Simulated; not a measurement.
# C2H7FN2Sn: two geometries relaxed, part 2 of 2

Aim: relax the geometries before and after the rotation by 120° about the N3–C4 bond, and see whether they are two minima and how far apart in energy. SMILES of the start: N=CN[CH](F)[SnH3].

RKS B3LYP-D4/def2-SVP. The steps go on from the part before.

### 4 Relaxing end B

The second end starts from a geometry with the move made by hand.

The input, input.yaml:

```yaml
crystal:
  periodic: [false, false, false]
  atoms:
    - { symbol: "N", position_ang: [1.0973, -1.7953, -0.1303] }
    - { symbol: C, position_ang: [1.4706, -0.7797, 0.5951] }
    - { symbol: "N", position_ang: [1.0015, 0.5689, 0.3559] }
    - { symbol: C, position_ang: [0.1543, 0.9356, -0.6805] }
    - { symbol: F, position_ang: [0.53523, 0.43821, -1.8986] }
    - { symbol: Sn, position_ang: [0.27155, 3.13877, -0.89678] }
    - { symbol: H, position_ang: [1.4024, -2.7256, 0.0292] }
    - { symbol: H, position_ang: [2.2189, -0.9596, 1.386] }
    - { symbol: H, position_ang: [1.4556, 1.3428, 0.9965] }
    - { symbol: H, position_ang: [-0.87901, 0.70639, -0.49962] }
    - { symbol: H, position_ang: [-0.72134, 3.68461, -2.21331] }
    - { symbol: H, position_ang: [-0.2679, 3.87726, 0.60684] }
    - { symbol: H, position_ang: [1.92134, 3.63613, -1.23358] }
basis:
  gaussian: { orbitals: def2-SVP }
hamiltonian:
  xc: b3lyp
  dispersion: d4
relax:
  f_tol: 0.015
  max_steps: 40
```

Started as:

```sh
dft run input.yaml --threads 2 --pin off --max-ram 3072MiB --backend cpu --events-out ev --progress --plain --runs-dir out
```

Standard output:

```text
Warning: RAYON_NUM_THREADS=2 ignored (pool sized by the plan → 2); use --threads N
The last accepted step is kept in <dir> (removed where the run ends without a failure and the disk answers)
Engine: dft, x86_64-unknown-linux-gnu
Functional definition: B3LYP
  parameter a0 = 0.2
  parameter ax = 0.72
  parameter ac = 0.81
  exchange = (1 - a0 - ax)*slater_x + ax*b88_x + a0*exact_x
  correlation = (1 - ac)*vwn_rpa_c + ac*lyp_c
1553 factors; integrals over basis functions are off by at most 4.3e-4 eV
mean field evaluation 1: about -13702.2610 eV, gradient 6.0e1 eV
mean field evaluation 2: about -13671.8258 eV, gradient 1.2e2 eV
mean field evaluation 4: about -13709.5241 eV, gradient 1.4e1 eV
mean field evaluation 8: about -13709.9877 eV, gradient 3.9e-1 eV
mean field evaluation 16: about -13709.9880 eV, gradient 3.5e-5 eV
mean field -13709.98800807 eV, -503.8327663330 hartree, gradient 7.1e-6 eV, S^2 0.000000; 0 other end points of the search recorded, 0 dependent functions left out
the calculation of the forces begins
reference -13709.98831496 eV, -503.8327776109 hartree; 32, 32 occupied and 99, 99 virtual orbitals, 1553 factors
relax step   1: F+E_penalty+E_count = -13710.44603004 eV  Δ(F+E_penalty+E_count) = +0.000e0 eV  max|allowed force component| = 3.790e0 eV/Å  Δτ_max = 0.0000 Å  (29 SCF iters, accepted)
these checks for a lower state are left out or cut short: starts, cluster_reference, orbital_swaps, neighbouring_geometries, increment
1553 factors; integrals over basis functions are off by at most 4.8e-4 eV
mean field -13710.59119005 eV, -503.8549328619 hartree, gradient 9.5e-6 eV, S^2 0.000000; 0 other end points of the search recorded, 0 dependent functions left out
the calculation of the forces begins
reference -13710.59149745 eV, -503.8549441586 hartree; 32, 32 occupied and 99, 99 virtual orbitals, 1553 factors
relax step   2: F+E_penalty+E_count = -13711.04936261 eV  Δ(F+E_penalty+E_count) = -6.033e-1 eV  max|allowed force component| = 1.335e0 eV/Å  Δτ_max = 0.1942 Å  (30 SCF iters, accepted)
these checks for a lower state are left out or cut short: starts, cluster_reference, orbital_swaps, neighbouring_geometries, increment
1553 factors; integrals over basis functions are off by at most 5.3e-4 eV
mean field evaluation 32: about -13710.7244 eV, gradient 1.8e-5 eV
mean field -13710.72437010 eV, -503.8598271383 hartree, gradient 1.8e-5 eV, S^2 0.000000; 0 other end points of the search recorded, 0 dependent functions left out
the calculation of the forces begins
reference -13710.72467508 eV, -503.8598383464 hartree; 32, 32 occupied and 99, 99 virtual orbitals, 1553 factors
relax step   3: F+E_penalty+E_count = -13711.18701353 eV  Δ(F+E_penalty+E_count) = -1.377e-1 eV  max|allowed force component| = 8.267e-1 eV/Å  Δτ_max = 0.1943 Å  (29 SCF iters, accepted)
these checks for a lower state are left out or cut short: starts, cluster_reference, orbital_swaps, neighbouring_geometries, increment
1553 factors; integrals over basis functions are off by at most 5.4e-4 eV
mean field -13710.81206834 eV, -503.8630499891 hartree, gradient 1.8e-5 eV, S^2 0.000000; 0 other end points of the search recorded, 0 dependent functions left out
the calculation of the forces begins
reference -13710.81237445 eV, -503.8630612386 hartree; 32, 32 occupied and 99, 99 virtual orbitals, 1553 factors
relax step   4: F+E_penalty+E_count = -13711.27170716 eV  Δ(F+E_penalty+E_count) = -8.469e-2 eV  max|allowed force component| = 5.521e-1 eV/Å  Δτ_max = 0.1486 Å  (29 SCF iters, accepted)
these checks for a lower state are left out or cut short: starts, cluster_reference, orbital_swaps, neighbouring_geometries, increment
1553 factors; integrals over basis functions are off by at most 5.3e-4 eV
mean field -13710.86759901 eV, -503.8650907039 hartree, gradient 1.1e-5 eV, S^2 0.000000; 0 other end points of the search recorded, 0 dependent functions left out
the calculation of the forces begins
reference -13710.86790356 eV, -503.8651018956 hartree; 32, 32 occupied and 99, 99 virtual orbitals, 1553 factors
relax step   5: F+E_penalty+E_count = -13711.32518732 eV  Δ(F+E_penalty+E_count) = -5.348e-2 eV  max|allowed force component| = 4.290e-1 eV/Å  Δτ_max = 0.1952 Å  (31 SCF iters, accepted)
these checks for a lower state are left out or cut short: starts, cluster_reference, orbital_swaps, neighbouring_geometries, increment
1553 factors; integrals over basis functions are off by at most 5.5e-4 eV
mean field -13710.90444205 eV, -503.8664446605 hartree, gradient 9.0e-6 eV, S^2 0.000000; 0 other end points of the search recorded, 0 dependent functions left out
the calculation of the forces begins
reference -13710.90474467 eV, -503.8664557814 hartree; 32, 32 occupied and 99, 99 virtual orbitals, 1553 factors
relax step   6: F+E_penalty+E_count = -13711.36215468 eV  Δ(F+E_penalty+E_count) = -3.697e-2 eV  max|allowed force component| = 5.838e-1 eV/Å  Δτ_max = 0.2000 Å  (30 SCF iters, accepted)
these checks for a lower state are left out or cut short: starts, cluster_reference, orbital_swaps, neighbouring_geometries, increment
1553 factors; integrals over basis functions are off by at most 5.5e-4 eV
mean field -13710.92740237 eV, -503.8672884367 hartree, gradient 2.0e-5 eV, S^2 0.000000; 0 other end points of the search recorded, 0 dependent functions left out
the calculation of the forces begins
reference -13710.92770370 eV, -503.8672995105 hartree; 32, 32 occupied and 99, 99 virtual orbitals, 1553 factors
relax step   7: F+E_penalty+E_count = -13711.38410482 eV  Δ(F+E_penalty+E_count) = -2.195e-2 eV  max|allowed force component| = 4.575e-1 eV/Å  Δτ_max = 0.1442 Å  (29 SCF iters, accepted)
these checks for a lower state are left out or cut short: starts, cluster_reference, orbital_swaps, neighbouring_geometries, increment
1553 factors; integrals over basis functions are off by at most 5.4e-4 eV
mean field evaluation 64: about -13710.9364 eV, gradient 1.3e-4 eV
mean field -13710.93638290 eV, -503.8676184653 hartree, gradient 1.4e-5 eV, S^2 0.000000; 0 other end points of the search recorded, 0 dependent functions left out
the calculation of the forces begins
reference -13710.93668320 eV, -503.8676295009 hartree; 32, 32 occupied and 99, 99 virtual orbitals, 1553 factors
relax step   8: F+E_penalty+E_count = -13711.39280285 eV  Δ(F+E_penalty+E_count) = -8.698e-3 eV  max|allowed force component| = 2.481e-1 eV/Å  Δτ_max = 0.0970 Å  (30 SCF iters, accepted)
these checks for a lower state are left out or cut short: starts, cluster_reference, orbital_swaps, neighbouring_geometries, increment
1553 factors; integrals over basis functions are off by at most 5.1e-4 eV
mean field -13710.94337212 eV, -503.8678753144 hartree, gradient 1.0e-5 eV, S^2 0.000000; 0 other end points of the search recorded, 0 dependent functions left out
the calculation of the forces begins
reference -13710.94367201 eV, -503.8678863350 hartree; 32, 32 occupied and 99, 99 virtual orbitals, 1553 factors
relax step   9: F+E_penalty+E_count = -13711.40162439 eV  Δ(F+E_penalty+E_count) = -8.822e-3 eV  max|allowed force component| = 2.338e-1 eV/Å  Δτ_max = 0.1996 Å  (30 SCF iters, accepted)
these checks for a lower state are left out or cut short: starts, cluster_reference, orbital_swaps, neighbouring_geometries, increment
1553 factors; integrals over basis functions are off by at most 5.2e-4 eV
mean field -13710.94800750 eV, -503.8680456612 hartree, gradient 2.5e-5 eV, S^2 0.000000; 0 other end points of the search recorded, 0 dependent functions left out
the calculation of the forces begins
reference -13710.94830865 eV, -503.8680567282 hartree; 32, 32 occupied and 99, 99 virtual orbitals, 1553 factors
relax step  10: F+E_penalty+E_count = -13711.40474504 eV  Δ(F+E_penalty+E_count) = -3.121e-3 eV  max|allowed force component| = 1.192e-1 eV/Å  Δτ_max = 0.0575 Å  (30 SCF iters, accepted)
these checks for a lower state are left out or cut short: starts, cluster_reference, orbital_swaps, neighbouring_geometries, increment
1553 factors; integrals over basis functions are off by at most 5.1e-4 eV
mean field -13710.95116252 eV, -503.8681616061 hartree, gradient 2.3e-5 eV, S^2 0.000000; 0 other end points of the search recorded, 0 dependent functions left out
the calculation of the forces begins
reference -13710.95146373 eV, -503.8681726755 hartree; 32, 32 occupied and 99, 99 virtual orbitals, 1553 factors
relax step  11: F+E_penalty+E_count = -13711.40822422 eV  Δ(F+E_penalty+E_count) = -3.479e-3 eV  max|allowed force component| = 6.534e-2 eV/Å  Δτ_max = 0.0377 Å  (31 SCF iters, accepted)
these checks for a lower state are left out or cut short: starts, cluster_reference, orbital_swaps, neighbouring_geometries, increment
1553 factors; integrals over basis functions are off by at most 5.0e-4 eV
mean field -13710.95181333 eV, -503.8681855230 hartree, gradient 2.4e-5 eV, S^2 0.000000; 0 other end points of the search recorded, 0 dependent functions left out
the calculation of the forces begins
reference -13710.95211524 eV, -503.8681966178 hartree; 32, 32 occupied and 99, 99 virtual orbitals, 1553 factors
relax step  12: F+E_penalty+E_count = -13711.40893284 eV  Δ(F+E_penalty+E_count) = -7.086e-4 eV  max|allowed force component| = 8.363e-2 eV/Å  Δτ_max = 0.0471 Å  (30 SCF iters, accepted)
these checks for a lower state are left out or cut short: starts, cluster_reference, orbital_swaps, neighbouring_geometries, increment
1553 factors; integrals over basis functions are off by at most 5.0e-4 eV
mean field evaluation 96: about -13710.8994 eV, gradient 1.2e0 eV
mean field -13710.95243013 eV, -503.8682081901 hartree, gradient 2.3e-5 eV, S^2 0.000000; 0 other end points of the search recorded, 0 dependent functions left out
the calculation of the forces begins
reference -13710.95273231 eV, -503.8682192947 hartree; 32, 32 occupied and 99, 99 virtual orbitals, 1553 factors
relax step  13: F+E_penalty+E_count = -13711.40958370 eV  Δ(F+E_penalty+E_count) = -6.509e-4 eV  max|allowed force component| = 3.242e-2 eV/Å  Δτ_max = 0.0260 Å  (31 SCF iters, accepted)
these checks for a lower state are left out or cut short: starts, cluster_reference, orbital_swaps, neighbouring_geometries, increment
1553 factors; integrals over basis functions are off by at most 5.0e-4 eV
mean field -13710.95267426 eV, -503.8682171615 hartree, gradient 2.3e-5 eV, S^2 0.000000; 0 other end points of the search recorded, 0 dependent functions left out
the calculation of the forces begins
reference -13710.95297660 eV, -503.8682282722 hartree; 32, 32 occupied and 99, 99 virtual orbitals, 1553 factors
relax step  14: F+E_penalty+E_count = -13711.40976499 eV  Δ(F+E_penalty+E_count) = -1.813e-4 eV  max|allowed force component| = 1.820e-2 eV/Å  Δτ_max = 0.0173 Å  (32 SCF iters, accepted)
these checks for a lower state are left out or cut short: starts, cluster_reference, orbital_swaps, neighbouring_geometries, increment
1553 factors; integrals over basis functions are off by at most 5.0e-4 eV
mean field -13710.95270664 eV, -503.8682183515 hartree, gradient 9.0e-6 eV, S^2 0.000000; 0 other end points of the search recorded, 0 dependent functions left out
the calculation of the forces begins
reference -13710.95300905 eV, -503.8682294648 hartree; 32, 32 occupied and 99, 99 virtual orbitals, 1553 factors
relax step  15: F+E_penalty+E_count = -13711.40981859 eV  Δ(F+E_penalty+E_count) = -5.360e-5 eV  max|allowed force component| = 1.554e-2 eV/Å  Δτ_max = 0.0086 Å  (25 SCF iters, accepted)
these checks for a lower state are left out or cut short: starts, cluster_reference, orbital_swaps, neighbouring_geometries, increment
1553 factors; integrals over basis functions are off by at most 5.0e-4 eV
mean field -13710.95273875 eV, -503.8682195315 hartree, gradient 1.3e-5 eV, S^2 0.000000; 0 other end points of the search recorded, 0 dependent functions left out
the calculation of the forces begins
reference -13710.95304121 eV, -503.8682306468 hartree; 32, 32 occupied and 99, 99 virtual orbitals, 1553 factors
relax step  16: F+E_penalty+E_count = -13711.40983428 eV  Δ(F+E_penalty+E_count) = -1.569e-5 eV  max|allowed force component| = 1.106e-2 eV/Å  Δτ_max = 0.0039 Å  (24 SCF iters, accepted)
1553 factors; integrals over basis functions are off by at most 5.0e-4 eV
mean field evaluation 128: about -13710.9006 eV, gradient 1.5e0 eV
mean field -13710.95273875 eV, -503.8682195315 hartree, gradient 1.3e-5 eV, S^2 0.000000; 1 other end points of the search recorded, 0 dependent functions left out
the calculation of the forces begins
reference -13710.95304121 eV, -503.8682306468 hartree; 32, 32 occupied and 99, 99 virtual orbitals, 1553 factors
Total energy: -13711.41013674 eV, -503.8850285976 hartree
Atom 0 at     0.456688    -1.560165     0.378237 Å, force     0.002016    -0.004128     0.002471 eV/Å
Atom 1 at     1.420371    -0.751632     0.563452 Å, force     0.003507     0.001531    -0.001733 eV/Å
Atom 2 at     1.442534     0.523500     0.023112 Å, force    -0.004962     0.011057    -0.004546 eV/Å
Atom 3 at     0.493086     0.965869    -0.930981 Å, force    -0.001188    -0.005166    -0.000120 eV/Å
Atom 4 at     0.947408     0.754871    -2.241948 Å, force    -0.000399    -0.000716     0.000540 eV/Å
Atom 5 at     0.074262     3.115689    -0.736525 Å, force    -0.000364    -0.000652     0.000469 eV/Å
Atom 6 at     0.614706    -2.430515     0.887390 Å, force    -0.001379     0.000386    -0.000691 eV/Å
Atom 7 at     2.311980    -0.951110     1.187332 Å, force    -0.001763    -0.002600     0.000832 eV/Å
Atom 8 at     2.308001     1.042280     0.115483 Å, force     0.002719    -0.003130     0.002016 eV/Å
Atom 9 at    -0.413193     0.359165    -0.796953 Å, force     0.001316     0.001925     0.000351 eV/Å
Atom 10 at    -0.762683     3.693947    -2.118157 Å, force     0.000642     0.000298    -0.000933 eV/Å
Atom 11 at    -0.838726     3.411697     0.690350 Å, force     0.000580     0.000803     0.000471 eV/Å
Atom 12 at     1.606035     3.894873    -0.603942 Å, force    -0.000725     0.000391     0.000873 eV/Å
Dipole moment:     0.342977     0.098287     0.448360 e Å
```

Run time: 66 s. Hardware: 2 threads of Intel Xeon Platinum 8488C (Sapphire Rapids), shared host; peak memory 0.41 GiB.

Step by step:

| step | energy from step 1 (eV) | largest force component (eV/Å) |
| --- | --- | --- |
| 1 | 0.0000 | 3.7904 |
| 2 | -0.6033 | 1.3348 |
| 3 | -0.7410 | 0.8267 |
| 4 | -0.8257 | 0.5521 |
| 5 | -0.8792 | 0.4290 |
| 6 | -0.9161 | 0.5838 |
| 7 | -0.9381 | 0.4575 |
| 8 | -0.9468 | 0.2481 |
| 9 | -0.9556 | 0.2338 |
| 10 | -0.9587 | 0.1192 |
| 11 | -0.9622 | 0.0653 |
| 12 | -0.9629 | 0.0836 |
| 13 | -0.9636 | 0.0324 |
| 14 | -0.9637 | 0.0182 |
| 15 | -0.9638 | 0.0155 |
| 16 | -0.9638 | 0.0111 |

Step 1 is the start.

After: Bond lengths: N1–C2 1.272 Å, C2–N3 1.385 Å, N3–C4 1.417 Å, C4–F5 1.403 Å, C4–Sn6 2.199 Å, N1–H7 1.021 Å, C2–H8 1.106 Å, N3–H9 1.013 Å, C4–H10 1.099 Å, Sn6–H11 1.716 Å, Sn6–H12 1.720 Å, Sn6–H13 1.724 Å. Angles (14 of 19 angles, heavy atoms first): N1–C2–N3 122.7°, C2–N3–C4 122.6°, N3–C4–F5 111.4°, N3–C4–Sn6 111.9°, F5–C4–Sn6 106.9°, N1–C2–H8 125.3°, N3–C2–H8 111.9°, C2–N1–H7 110.6°, C2–N3–H9 116.7°, C4–N3–H9 118.3°, N3–C4–H10 107.3°, F5–C4–H10 107.3°, Sn6–C4–H10 111.8°, C4–Sn6–H11 110.6°.

### 5 Results

What follows sums up all 2 parts.

```
                           quantity                     value
                              end A  19 moves, 0.923 eV lower
                              end B  15 moves, 0.964 eV lower
largest difference between the ends                    0.01 Å
            end B relative to end A                 -0.000 eV
```

**Reading.** Both starts fell into the same minimum (no atom differs by more than 0.01 Å), so from this start no second minimum was found and no band was run; another arrangement could still be one.
